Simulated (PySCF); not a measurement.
# CH₅B₂FOS: core binding energies at several levels of theory, part 4 of 4

PySCF 2.14.0. Atoms count from 0.

## Step 9: Core-electron binding energies: SCAN, X2C

The job: settings as JSON, then the geometry in Å.

```
{"job": {"kind": "xps", "basis": "def2-TZVP"}, "charge": 0, "multiplicity": 1}
B      2.916890     0.020510     0.384196
O      1.595283     0.202902     0.321952
B      0.269074     0.353061     0.276593
S     -0.774672    -1.102293     0.028331
C     -2.412518    -0.329876     0.143782
F     -2.746028    -0.024521     1.423824
H      3.557069     0.073683    -0.641319
H      3.423146    -0.189727     1.462824
H     -0.229608     1.447578     0.383506
H     -3.128296    -1.063579    -0.258703
H     -2.432209     0.586868    -0.464845
```

With the program's defaults for keys left out, this is: delta-SCF UKS SCAN, def2-TZVP on the ionised atom, pcseg-1 elsewhere, spin-free X2C.

The program printed:

```text
ground state, core basis on atom 0 (B), 130 functions
  cycle   1  E = -665.06408560  |g| = 6.78e-01
  cycle   2  E = -664.77724727  |g| = 1.40e+00
  cycle   3  E = -665.14166186  |g| = 1.71e-01
  cycle   4  E = -665.14740633  |g| = 7.05e-02
  cycle   5  E = -665.14833095  |g| = 1.48e-02
  cycle   6  E = -665.14838111  |g| = 5.26e-03
  cycle   7  E = -665.14838336  |g| = 1.73e-03
  cycle   8  E = -665.14838530  |g| = 7.23e-04
  cycle   9  E = -665.14838472  |g| = 1.57e-04
  E(ground) = -665.16832483 Eh
hole in B 1s of atom 0
  cycle   1  E = -657.49529268  |g| = 1.13e+00
  cycle   2  E = -655.80812390  |g| = 1.64e+00
  cycle   3  E = -657.57742694  |g| = 6.85e-01
  cycle   4  E = -657.83248479  |g| = 3.08e-01
  cycle   5  E = -657.85451882  |g| = 2.71e-01
  cycle   6  E = -657.88440335  |g| = 4.29e-02
  cycle   7  E = -657.88589244  |g| = 1.72e-02
  cycle   8  E = -657.88614777  |g| = 1.21e-02
  cycle   9  E = -657.88635519  |g| = 7.96e-03
  cycle  10  E = -657.88648175  |g| = 3.68e-03
  cycle  11  E = -657.88651528  |g| = 1.64e-03
  cycle  12  E = -657.88651785  |g| = 1.05e-03
  cycle  13  E = -657.88651646  |g| = 4.08e-04
  E(ion) = -657.90747441 Eh   <S^2> = 0.8912   hole on atom = 1.000   binding energy = 197.578 eV
ground state, core basis on atom 1 (O), 130 functions
  cycle   1  E = -665.18031784  |g| = 7.28e-02
  cycle   2  E = -665.17682447  |g| = 1.56e-01
  cycle   3  E = -665.18120518  |g| = 4.75e-03
  cycle   4  E = -665.18121024  |g| = 2.69e-03
  cycle   5  E = -665.18121046  |g| = 5.76e-04
  cycle   6  E = -665.18121134  |g| = 1.66e-04
  E(ground) = -665.19642076 Eh
hole in O 1s of atom 1
  cycle   1  E = -644.52827656  |g| = 2.15e+00
  cycle   2  E = -643.87679631  |g| = 2.04e+00
  cycle   3  E = -645.12103631  |g| = 6.05e-01
  cycle   4  E = -645.17650493  |g| = 4.78e-01
  cycle   5  E = -645.32859930  |g| = 8.13e-02
  cycle   6  E = -645.33147813  |g| = 4.28e-02
  cycle   7  E = -645.33223426  |g| = 9.98e-03
  cycle   8  E = -645.33228086  |g| = 3.09e-03
  cycle   9  E = -645.33228445  |g| = 1.43e-03
  cycle  10  E = -645.33228554  |g| = 4.42e-04
  E(ion) = -645.34905986 Eh   <S^2> = 0.7607   hole on atom = 1.000   binding energy = 540.074 eV
ground state, core basis on atom 2 (B), 130 functions
  cycle   1  E = -665.14979901  |g| = 1.13e-01
  cycle   2  E = -665.14347981  |g| = 2.14e-01
  cycle   3  E = -665.15210915  |g| = 1.35e-02
  cycle   4  E = -665.15215700  |g| = 4.44e-03
  cycle   5  E = -665.15216227  |g| = 7.49e-04
  cycle   6  E = -665.15216209  |g| = 3.81e-04
  E(ground) = -665.17192229 Eh
hole in B 1s of atom 2
  cycle   1  E = -657.48197580  |g| = 1.15e+00
  cycle   2  E = -655.73354373  |g| = 1.87e+00
  cycle   3  E = -657.72835801  |g| = 4.92e-01
  cycle   4  E = -657.87701575  |g| = 1.57e-01
  cycle   5  E = -657.87409370  |g| = 1.75e-01
  cycle   6  E = -657.88710782  |g| = 4.68e-02
  cycle   7  E = -657.88827184  |g| = 2.00e-02
  cycle   8  E = -657.88857685  |g| = 6.71e-03
  cycle   9  E = -657.88865220  |g| = 3.47e-03
  cycle  10  E = -657.88867482  |g| = 3.23e-03
  cycle  11  E = -657.88868350  |g| = 5.44e-04
  cycle  12  E = -657.88868331  |g| = 2.06e-04
  E(ion) = -657.91039142 Eh   <S^2> = 0.8092   hole on atom = 1.000   binding energy = 197.596 eV
ground state, core basis on atom 3 (S), 132 functions
  cycle   1  E = -665.17197728  |g| = 4.37e-02
  cycle   2  E = -665.17134486  |g| = 6.47e-02
  cycle   3  E = -665.17236873  |g| = 1.15e-02
  cycle   4  E = -665.17238488  |g| = 6.09e-03
  cycle   5  E = -665.17239546  |g| = 9.03e-04
  cycle   6  E = -665.17239442  |g| = 2.64e-04
  E(ground) = -665.17839102 Eh
hole in S 1s of atom 3
  cycle   1  E = -572.90625651  |g| = 3.45e+00
  cycle   2  E = -571.27845497  |g| = 2.20e+00
  cycle   3  E = -567.30228559  |g| = 2.67e+00
  cycle   4  E = -573.90411340  |g| = 3.59e-01
  cycle   5  E = -573.96695726  |g| = 2.05e-01
  cycle   6  E = -573.98452889  |g| = 1.03e-01
  cycle   7  E = -573.98816935  |g| = 3.41e-02
  cycle   8  E = -573.98860263  |g| = 1.63e-02
  cycle   9  E = -573.98872848  |g| = 3.93e-03
  cycle  10  E = -573.98873527  |g| = 1.70e-03
  cycle  11  E = -573.98873613  |g| = 3.77e-04
  E(ion) = -573.98871623 Eh   <S^2> = 0.7513   hole on atom = 1.000   binding energy = 2481.397 eV
hole in S 2p of atom 3
  cycle   1  E = -658.46943959  |g| = 1.46e+00
  cycle   2  E = -656.60432316  |g| = 1.71e+00
  cycle   3  E = -656.39890274  |g| = 1.45e+00
  cycle   4  E = -658.83971210  |g| = 3.39e-01
  cycle   5  E = -658.87793646  |g| = 2.58e-01
  cycle   6  E = -658.90096003  |g| = 7.07e-02
  cycle   7  E = -658.90302782  |g| = 2.80e-02
  cycle   8  E = -658.90338775  |g| = 1.16e-02
  cycle   9  E = -658.90345450  |g| = 3.26e-03
  cycle  10  E = -658.90345817  |g| = 1.82e-03
  cycle  11  E = -658.90346119  |g| = 4.50e-04
  E(ion) = -658.91694590 Eh   <S^2> = 0.7545   hole on atom = 1.001   binding energy = 170.383 eV
  2p3/2 = 169.841 eV   2p1/2 = 171.052 eV
ground state, core basis on atom 4 (C), 130 functions
  cycle   1  E = -665.15897763  |g| = 3.52e-02
  cycle   2  E = -665.15846363  |g| = 5.72e-02
  cycle   3  E = -665.15927547  |g| = 5.47e-03
  cycle   4  E = -665.15927799  |g| = 3.59e-03
  cycle   5  E = -665.15928245  |g| = 8.38e-04
  cycle   6  E = -665.15927950  |g| = 2.58e-04
  E(ground) = -665.17780112 Eh
hole in C 1s of atom 4
  cycle   1  E = -653.79567237  |g| = 1.46e+00
  cycle   2  E = -650.18368348  |g| = 2.53e+00
  cycle   3  E = -650.18181317  |g| = 2.12e+00
  cycle   4  E = -654.22001281  |g| = 5.68e-01
  cycle   5  E = -654.31678586  |g| = 2.31e-01
  cycle   6  E = -654.33423310  |g| = 1.50e-01
  cycle   7  E = -654.34276110  |g| = 3.12e-02
  cycle   8  E = -654.34320554  |g| = 9.09e-03
  cycle   9  E = -654.34326932  |g| = 3.67e-03
  cycle  10  E = -654.34327981  |g| = 2.13e-03
  cycle  11  E = -654.34328413  |g| = 8.51e-04
  cycle  12  E = -654.34328467  |g| = 3.24e-04
  E(ion) = -654.36321637 Eh   <S^2> = 0.7767   hole on atom = 1.000   binding energy = 294.280 eV
ground state, core basis on atom 5 (F), 130 functions
  cycle   1  E = -665.19463889  |g| = 5.91e-02
  cycle   2  E = -665.19381192  |g| = 8.95e-02
  cycle   3  E = -665.19502561  |g| = 1.05e-02
  cycle   4  E = -665.19503631  |g| = 3.24e-03
  cycle   5  E = -665.19504186  |g| = 7.16e-04
  cycle   6  E = -665.19504069  |g| = 1.72e-04
  E(ground) = -665.21522948 Eh
hole in F 1s of atom 5
  cycle   1  E = -638.83565486  |g| = 2.46e+00
  cycle   2  E = -637.19420606  |g| = 2.32e+00
  cycle   3  E = -636.09023299  |g| = 1.74e+00
  cycle   4  E = -639.55138394  |g| = 5.29e-01
  cycle   5  E = -639.66433286  |g| = 3.00e-01
  cycle   6  E = -639.69206687  |g| = 1.51e-01
  cycle   7  E = -639.70116526  |g| = 2.46e-02
  cycle   8  E = -639.70146763  |g| = 9.76e-03
  cycle   9  E = -639.70152531  |g| = 2.42e-03
  cycle  10  E = -639.70152995  |g| = 4.26e-04
  E(ion) = -639.72884670 Eh   <S^2> = 0.7570   hole on atom = 1.000   binding energy = 693.520 eV
```

Wall time 38 s (1 thread of Arm Neoverse V1, shared host); peak memory 0.54 GiB.

The holes in one table. −ε is the ground-state orbital energy:

```
     hole  stands for                environment  ΔSCF (eV; 2p as the shell's mean)  −ε (eV)   ⟨S²⟩
B1s on B0          B0     boron bonded to O, 2 H                  197.58 (doubtful)    181.3  0.891
O1s on O1          O1       oxygen bonded to 2 B                             540.07    517.9  0.761
B1s on B2          B2    boron bonded to O, S, H                             197.60    181.8  0.809
S1s on S3          S3      sulfur bonded to C, B                            2481.40   2416.4  0.751
S2p on S3          S3      sulfur bonded to C, B                             170.24    158.6  0.755
C1s on C4          C4  sp3 CH2 bonded to F and S                             294.28    276.8  0.777
F1s on F5          F5  fluorine on an sp3 carbon                             693.52    666.9  0.757
```

Doubtful: the ion did not converge, its hole moved, or its ⟨S²⟩ is well above 0.75.

With the spin-orbit splitting: S3 2p3/2 169.84, 2p1/2 171.05 eV. The table gives each 2p level as the mean over the whole 2p shell (two parts 2p3/2, one part 2p1/2), which differs a little from the single hole in the log.

## Step 10: Core-electron binding energies: SCAN, non-relativistic

Settings changed since step 9:

```diff
@@ -1,2 +1,2 @@
-{"job": {"kind": "xps", "basis": "def2-TZVP"}, "charge": 0, "multiplicity": 1}
+{"job": {"kind": "xps", "x2c": false}, "charge": 0, "multiplicity": 1}
 B      2.916890     0.020510     0.384196
```

Level: delta-SCF UKS SCAN, pcX-2 on the ionised atom, pcseg-1 elsewhere, non-relativistic.

The program printed:

```text
ground state, core basis on atom 0 (B), 144 functions
  cycle   1  E = -663.93406743  |g| = 6.64e-01
  cycle   2  E = -663.66305087  |g| = 1.37e+00
  cycle   3  E = -664.00838347  |g| = 1.63e-01
  cycle   4  E = -664.01350638  |g| = 6.98e-02
  cycle   5  E = -664.01439890  |g| = 1.41e-02
  cycle   6  E = -664.01443963  |g| = 5.12e-03
  cycle   7  E = -664.01444541  |g| = 1.67e-03
  cycle   8  E = -664.01444751  |g| = 7.16e-04
  cycle   9  E = -664.01444653  |g| = 1.46e-04
  E(ground) = -664.03506116 Eh
hole in B 1s of atom 0
  cycle   1  E = -656.36223370  |g| = 1.15e+00
  cycle   2  E = -654.56390776  |g| = 1.83e+00
  cycle   3  E = -656.52443018  |g| = 6.11e-01
  cycle   4  E = -656.72263224  |g| = 3.09e-01
  cycle   5  E = -656.73311420  |g| = 2.71e-01
  cycle   6  E = -656.76632859  |g| = 3.59e-02
  cycle   7  E = -656.76718405  |g| = 1.90e-02
  cycle   8  E = -656.76747177  |g| = 1.50e-02
  cycle   9  E = -656.76764180  |g| = 9.72e-03
  cycle  10  E = -656.76774554  |g| = 3.98e-03
  cycle  11  E = -656.76776973  |g| = 3.23e-03
  cycle  12  E = -656.76777934  |g| = 8.98e-04
  cycle  13  E = -656.76777949  |g| = 3.61e-04
  E(ion) = -656.78853258 Eh   <S^2> = 0.9105   hole on atom = 1.000   binding energy = 197.188 eV
ground state, core basis on atom 1 (O), 144 functions
  cycle   1  E = -664.04902615  |g| = 8.61e-02
  cycle   2  E = -664.04546189  |g| = 1.59e-01
  cycle   3  E = -664.04991725  |g| = 1.40e-02
  cycle   4  E = -664.04994975  |g| = 4.52e-03
  cycle   5  E = -664.04995427  |g| = 7.18e-04
  cycle   6  E = -664.04995465  |g| = 3.18e-04
  E(ground) = -664.06518480 Eh
hole in O 1s of atom 1
  cycle   1  E = -643.41093600  |g| = 2.23e+00
  cycle   2  E = -642.72582143  |g| = 2.26e+00
  cycle   3  E = -644.06167879  |g| = 5.54e-01
  cycle   4  E = -644.04430652  |g| = 5.31e-01
  cycle   5  E = -644.23489892  |g| = 7.36e-02
  cycle   6  E = -644.23707997  |g| = 4.49e-02
  cycle   7  E = -644.23794515  |g| = 9.73e-03
  cycle   8  E = -644.23798895  |g| = 3.04e-03
  cycle   9  E = -644.23799329  |g| = 1.44e-03
  cycle  10  E = -644.23799338  |g| = 4.27e-04
  E(ion) = -644.25436180 Eh   <S^2> = 0.7612   hole on atom = 1.000   binding energy = 539.080 eV
ground state, core basis on atom 2 (B), 144 functions
  cycle   1  E = -664.01392798  |g| = 1.28e-01
  cycle   2  E = -664.00615834  |g| = 2.38e-01
  cycle   3  E = -664.01668999  |g| = 1.55e-02
  cycle   4  E = -664.01671795  |g| = 1.15e-02
  cycle   5  E = -664.01675760  |g| = 1.16e-03
  cycle   6  E = -664.01675995  |g| = 5.13e-04
  cycle   7  E = -664.01676074  |g| = 1.64e-04
  E(ground) = -664.03717757 Eh
hole in B 1s of atom 2
  cycle   1  E = -656.34688815  |g| = 1.17e+00
  cycle   2  E = -654.50827529  |g| = 2.04e+00
  cycle   3  E = -656.64917897  |g| = 4.21e-01
  cycle   4  E = -656.75069293  |g| = 1.70e-01
  cycle   5  E = -656.76379811  |g| = 8.45e-02
  cycle   6  E = -656.76686732  |g| = 2.57e-02
  cycle   7  E = -656.76718047  |g| = 1.14e-02
  cycle   8  E = -656.76720129  |g| = 1.19e-02
  cycle   9  E = -656.76730546  |g| = 4.26e-03
  cycle  10  E = -656.76732336  |g| = 2.95e-03
  cycle  11  E = -656.76733005  |g| = 4.84e-04
  E(ion) = -656.78885927 Eh   <S^2> = 0.8185   hole on atom = 1.000   binding energy = 197.237 eV
ground state, core basis on atom 3 (S), 155 functions
  cycle   1  E = -664.04996811  |g| = 4.69e-02
  cycle   2  E = -664.04966394  |g| = 5.07e-02
  cycle   3  E = -664.05018897  |g| = 1.27e-02
  cycle   4  E = -664.05022756  |g| = 4.16e-03
  cycle   5  E = -664.05023097  |g| = 2.10e-03
  cycle   6  E = -664.05023452  |g| = 3.00e-04
  E(ground) = -664.05649900 Eh
hole in S 1s of atom 3
  cycle   1  E = -572.09779626  |g| = 5.04e+00
  cycle   2  E = -570.54070087  |g| = 2.54e+00
  cycle   3  E = -558.50867776  |g| = 3.47e+00
  cycle   4  E = -573.23060808  |g| = 4.07e-01
  cycle   5  E = -573.25513550  |g| = 3.32e-01
  cycle   6  E = -573.30258312  |g| = 9.87e-02
  cycle   7  E = -573.30529815  |g| = 4.16e-02
  cycle   8  E = -573.30595341  |g| = 1.15e-02
  cycle   9  E = -573.30602105  |g| = 2.88e-03
  cycle  10  E = -573.30602378  |g| = 1.55e-03
  cycle  11  E = -573.30602494  |g| = 4.84e-04
  E(ion) = -573.30331361 Eh   <S^2> = 0.7515   hole on atom = 1.000   binding energy = 2469.520 eV
hole in S 2p of atom 3
  cycle   1  E = -657.35596796  |g| = 1.52e+00
  cycle   2  E = -655.51521284  |g| = 1.77e+00
  cycle   3  E = -655.25128452  |g| = 1.45e+00
  cycle   4  E = -657.72677326  |g| = 3.72e-01
  cycle   5  E = -657.77445346  |g| = 2.53e-01
  cycle   6  E = -657.79488800  |g| = 7.88e-02
  cycle   7  E = -657.79732608  |g| = 3.12e-02
  cycle   8  E = -657.79773509  |g| = 1.18e-02
  cycle   9  E = -657.79780043  |g| = 3.28e-03
  cycle  10  E = -657.79780637  |g| = 1.91e-03
  cycle  11  E = -657.79780744  |g| = 5.35e-04
  cycle  12  E = -657.79780739  |g| = 2.59e-04
  E(ion) = -657.81059431 Eh   <S^2> = 0.7547   hole on atom = 1.001   binding energy = 169.960 eV
  2p3/2 = 169.420 eV   2p1/2 = 170.637 eV
ground state, core basis on atom 4 (C), 144 functions
  cycle   1  E = -664.02543072  |g| = 4.59e-02
  cycle   2  E = -664.02515598  |g| = 4.34e-02
  cycle   3  E = -664.02551887  |g| = 1.95e-02
  cycle   4  E = -664.02560181  |g| = 4.70e-03
  cycle   5  E = -664.02560366  |g| = 1.10e-03
  cycle   6  E = -664.02560493  |g| = 2.69e-04
  E(ground) = -664.04400760 Eh
hole in C 1s of atom 4
  cycle   1  E = -652.66306721  |g| = 1.50e+00
  cycle   2  E = -648.96714338  |g| = 2.73e+00
  cycle   3  E = -652.73843096  |g| = 9.97e-01
  cycle   4  E = -653.14248880  |g| = 4.79e-01
  cycle   5  E = -653.21648323  |g| = 1.63e-01
  cycle   6  E = -653.22539532  |g| = 4.49e-02
  cycle   7  E = -653.22623590  |g| = 2.51e-02
  cycle   8  E = -653.22647427  |g| = 8.25e-03
  cycle   9  E = -653.22651148  |g| = 2.56e-03
  cycle  10  E = -653.22651557  |g| = 1.85e-03
  cycle  11  E = -653.22651873  |g| = 6.57e-04
  cycle  12  E = -653.22651901  |g| = 2.02e-04
  E(ion) = -653.24665736 Eh   <S^2> = 0.7777   hole on atom = 1.000   binding energy = 293.811 eV
ground state, core basis on atom 5 (F), 144 functions
  cycle   1  E = -664.06274571  |g| = 6.24e-02
  cycle   2  E = -664.06240835  |g| = 5.68e-02
  cycle   3  E = -664.06279119  |g| = 2.95e-02
  cycle   4  E = -664.06292012  |g| = 2.66e-03
  cycle   5  E = -664.06292089  |g| = 8.12e-04
  cycle   6  E = -664.06292101  |g| = 2.05e-04
  E(ground) = -664.08350553 Eh
hole in F 1s of atom 5
  cycle   1  E = -637.72823874  |g| = 2.57e+00
  cycle   2  E = -636.04292598  |g| = 2.58e+00
  cycle   3  E = -635.45026172  |g| = 1.78e+00
  cycle   4  E = -638.51545851  |g| = 4.51e-01
  cycle   5  E = -638.58016891  |g| = 3.11e-01
  cycle   6  E = -638.61115889  |g| = 1.35e-01
  cycle   7  E = -638.61897850  |g| = 1.88e-02
  cycle   8  E = -638.61915297  |g| = 7.27e-03
  cycle   9  E = -638.61918332  |g| = 2.49e-03
  cycle  10  E = -638.61918660  |g| = 5.61e-04
  cycle  11  E = -638.61918795  |g| = 1.30e-04
  E(ion) = -638.64667704 Eh   <S^2> = 0.7576   hole on atom = 1.000   binding energy = 692.171 eV
```

Wall time 40 s (1 thread of Arm Neoverse V1, shared host); peak memory 0.54 GiB.

The holes in one table. −ε is the ground-state orbital energy:

```
     hole  stands for                environment  ΔSCF (eV; 2p as the shell's mean)  −ε (eV)   ⟨S²⟩
B1s on B0          B0     boron bonded to O, 2 H                  197.19 (doubtful)    181.3  0.911
O1s on O1          O1       oxygen bonded to 2 B                             539.08    517.7  0.761
B1s on B2          B2    boron bonded to O, S, H                             197.24    181.8  0.819
S1s on S3          S3      sulfur bonded to C, B                            2469.52   2407.8  0.751
S2p on S3          S3      sulfur bonded to C, B                             169.83    158.4  0.755
C1s on C4          C4  sp3 CH2 bonded to F and S                             293.81    276.9  0.778
F1s on F5          F5  fluorine on an sp3 carbon                             692.17    666.3  0.758
```

Doubtful: the ion did not converge, its hole moved, or its ⟨S²⟩ is well above 0.75.

With the spin-orbit splitting: S3 2p3/2 169.42, 2p1/2 170.64 eV. The table gives each 2p level as the mean over the whole 2p shell (two parts 2p3/2, one part 2p1/2), which differs a little from the single hole in the log.

## Step 11: What came out

What follows sums up all 4 parts.

| quantity | value |
| --- | --- |
| point group | C1 |
| rotational constants (main isotopes) | 8.56, 1.24, 1.14 GHz |
| O1s binding energies, SCAN/pcX-2 | O1 539.46 eV |
| B1s binding energies, SCAN/pcX-2 (standing for 1 of 2 atoms) | B2 197.28 eV |
| S1s binding energies, SCAN/pcX-2 | S3 2477.24 eV |
| S2p binding energies, SCAN/pcX-2 | S3 169.80 eV |
| C1s binding energies, SCAN/pcX-2 | C4 293.91 eV |
| F1s binding energies, SCAN/pcX-2 | F5 692.81 eV |
| B1s binding energies, B3LYP/pcX-2 | B0 197.63, B2 197.62 eV |
| O1s binding energies, B3LYP/pcX-2 | O1 539.18 eV |
| S1s binding energies, B3LYP/pcX-2 | S3 2475.13 eV |
| S2p binding energies, B3LYP/pcX-2 | S3 169.58 eV |
| C1s binding energies, B3LYP/pcX-2 | C4 293.91 eV |
| F1s binding energies, B3LYP/pcX-2 | F5 692.47 eV |
| B1s binding energies, PBE0/pcX-2 | B2 196.99, B0 196.95 eV |
| O1s binding energies, PBE0/pcX-2 | O1 538.71 eV |
| S1s binding energies, PBE0/pcX-2 | S3 2474.52 eV |
| S2p binding energies, PBE0/pcX-2 | S3 169.41 eV |
| C1s binding energies, PBE0/pcX-2 | C4 293.41 eV |
| F1s binding energies, PBE0/pcX-2 | F5 691.91 eV |
| O1s binding energies, PBE/pcX-2 | O1 538.48 eV |
| B1s binding energies, PBE/pcX-2 (standing for 1 of 2 atoms) | B2 196.34 eV |
| S1s binding energies, PBE/pcX-2 | S3 2473.13 eV |
| S2p binding energies, PBE/pcX-2 | S3 168.99 eV |
| C1s binding energies, PBE/pcX-2 | C4 292.89 eV |
| F1s binding energies, PBE/pcX-2 | F5 691.64 eV |
| O1s binding energies, HF/pcX-2 | O1 538.58 eV |
| B1s binding energies, HF/pcX-2 (standing for 1 of 2 atoms) | B2 197.94 eV |
| S1s binding energies, HF/pcX-2 | S3 2478.12 eV |
| S2p binding energies, HF/pcX-2 | S3 169.28 eV |
| C1s binding energies, HF/pcX-2 | C4 293.94 eV |
| F1s binding energies, HF/pcX-2 | F5 691.92 eV |
| O1s binding energies, SCAN/pcX-1 | O1 539.61 eV |
| B1s binding energies, SCAN/pcX-1 (standing for 1 of 2 atoms) | B2 197.29 eV |
| S1s binding energies, SCAN/pcX-1 | S3 2477.28 eV |
| S2p binding energies, SCAN/pcX-1 | S3 169.93 eV |
| C1s binding energies, SCAN/pcX-1 | C4 293.89 eV |
| F1s binding energies, SCAN/pcX-1 | F5 692.88 eV |
| O1s binding energies, SCAN/def2-TZVP | O1 540.07 eV |
| B1s binding energies, SCAN/def2-TZVP (standing for 1 of 2 atoms) | B2 197.60 eV |
| S1s binding energies, SCAN/def2-TZVP | S3 2481.40 eV |
| S2p binding energies, SCAN/def2-TZVP | S3 170.24 eV |
| C1s binding energies, SCAN/def2-TZVP | C4 294.28 eV |
| F1s binding energies, SCAN/def2-TZVP | F5 693.52 eV |
| O1s binding energies, SCAN/pcX-2, non-relativistic | O1 539.08 eV |
| B1s binding energies, SCAN/pcX-2, non-relativistic (standing for 1 of 2 atoms) | B2 197.24 eV |
| S1s binding energies, SCAN/pcX-2, non-relativistic | S3 2469.52 eV |
| S2p binding energies, SCAN/pcX-2, non-relativistic | S3 169.83 eV |
| C1s binding energies, SCAN/pcX-2, non-relativistic | C4 293.81 eV |
| F1s binding energies, SCAN/pcX-2, non-relativistic | F5 692.17 eV |

What this shows: Single values in the summary come from the first run of each kind that ended normally (SCAN/pcX-2), which need not be the best level. Over 8 steps the energy fell by 0.138 eV; of the close pairs, B0–H7 changed most, 1.161 to 1.210 Å. No frequency check was run at this level, so the end point may be a saddle. 
